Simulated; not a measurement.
# C3H9GdO3 (Gd(OMe)3): the cost of one run

Program: an electronic-structure code, Gaussian basis. Level of theory: the settings change from run to run. These are calculated values, not measurements.

## Step 1: The molecule

The structure was relaxed beforehand with r2SCAN-D4/def2-SVP. Gd takes a core potential in def2 sets; no spin-orbit term is included.

16 atoms, charge 0, spin multiplicity 8.

Atoms are counted from 1 here; the program's logs count them from 0.

Bond lengths: Gd1–O2 2.042 Å, Gd1–O7 2.042 Å, Gd1–O12 2.042 Å, O2–C3 1.383 Å, C3–H4 1.110 Å, C3–H5 1.110 Å, C3–H6 1.109 Å, O7–C8 1.384 Å, C8–H9 1.110 Å, C8–H10 1.110 Å, C8–H11 1.110 Å, O12–C13 1.384 Å, C13–H14 1.110 Å, C13–H15 1.110 Å, C13–H16 1.109 Å. Angles: O2–Gd1–O7 112.4°, O2–Gd1–O12 112.5°, O7–Gd1–O12 112.1°, Gd1–O2–C3 169.1°, O2–C3–H4 112.0°, O2–C3–H5 112.1°, O2–C3–H6 112.1°, H4–C3–H5 106.8°, H4–C3–H6 106.7°, H5–C3–H6 106.8°, Gd1–O7–C8 168.6°, O7–C8–H9 111.7°, O7–C8–H10 112.2°, O7–C8–H11 112.2°, H9–C8–H10 106.7°, H9–C8–H11 106.7°, H10–C8–H11 107.0°, Gd1–O12–C13 168.9° and more.

Geometry (Å):

```xyz
16

Gd    0.34924   -0.57319   -0.90847
O     2.03128   -0.00425    0.09949
C     3.00175    0.49684    0.94871
H     3.77957    1.06686    0.39970
H     3.52562   -0.30808    1.50493
H     2.57739    1.18614    1.70714
O    -0.71550    1.02260   -1.60709
C    -1.46837    2.16501   -1.81348
H    -1.54401    2.41779   -2.89132
H    -1.03200    3.05131   -1.30822
H    -2.50694    2.05656   -1.43754
O    -0.81280   -1.85849    0.17230
C    -1.61425   -2.52820    1.07965
H    -1.02119   -3.14377    1.78773
H    -2.32544   -3.21484    0.57489
H    -2.22436   -1.83232    1.69158
```

## Step 2: B2PLYP/def2-SVP

This run has finite nuclei, a point charge of -1.00 e beside it, high accuracy.

in.yaml

```yaml
crystal:
  periodic: [false, false, false]
  atoms:
    - {symbol: Gd, position_ang: [0.349236, -0.573191, -0.908466]}
    - {symbol: O, position_ang: [2.031280, -0.004248, 0.099491]}
    - {symbol: C, position_ang: [3.001745, 0.496839, 0.948713]}
    - {symbol: H, position_ang: [3.779572, 1.066865, 0.399695]}
    - {symbol: H, position_ang: [3.525623, -0.308077, 1.504929]}
    - {symbol: H, position_ang: [2.577392, 1.186144, 1.707141]}
    - {symbol: O, position_ang: [-0.715505, 1.022603, -1.607091]}
    - {symbol: C, position_ang: [-1.468367, 2.165006, -1.813483]}
    - {symbol: H, position_ang: [-1.544010, 2.417789, -2.891315]}
    - {symbol: H, position_ang: [-1.031996, 3.051314, -1.308217]}
    - {symbol: H, position_ang: [-2.506940, 2.056559, -1.437537]}
    - {symbol: O, position_ang: [-0.812801, -1.858490, 0.172303]}
    - {symbol: C, position_ang: [-1.614250, -2.528199, 1.079646]}
    - {symbol: H, position_ang: [-1.021190, -3.143767, 1.787733]}
    - {symbol: H, position_ang: [-2.325439, -3.214840, 0.574886]}
    - {symbol: H, position_ang: [-2.224360, -1.832317, 1.691582]}
basis:
  gaussian: {orbitals: def2-SVP, nuclear_model: gaussian, point_charges: [{charge: -1.00, position_ang: [7.359, -0.779, 0.444]}]}
magnetization: {spin_polarized: true, initial_magnetization: 7}
hamiltonian: {xc: {name: B2PLYP}}
accuracy: high
scf: {omitted_lower_state_checks: [starts]}
output: {forces: true}
```

Launch:

```bash
$ dft run in.yaml --threads 4 --pin off --events-out ev --progress --plain --max-ram 6963MiB
```

What time and memory should one allow on 4 threads of Arm Neoverse V2, shared host?

About 2.3 min, with a peak of 2.6 GiB.
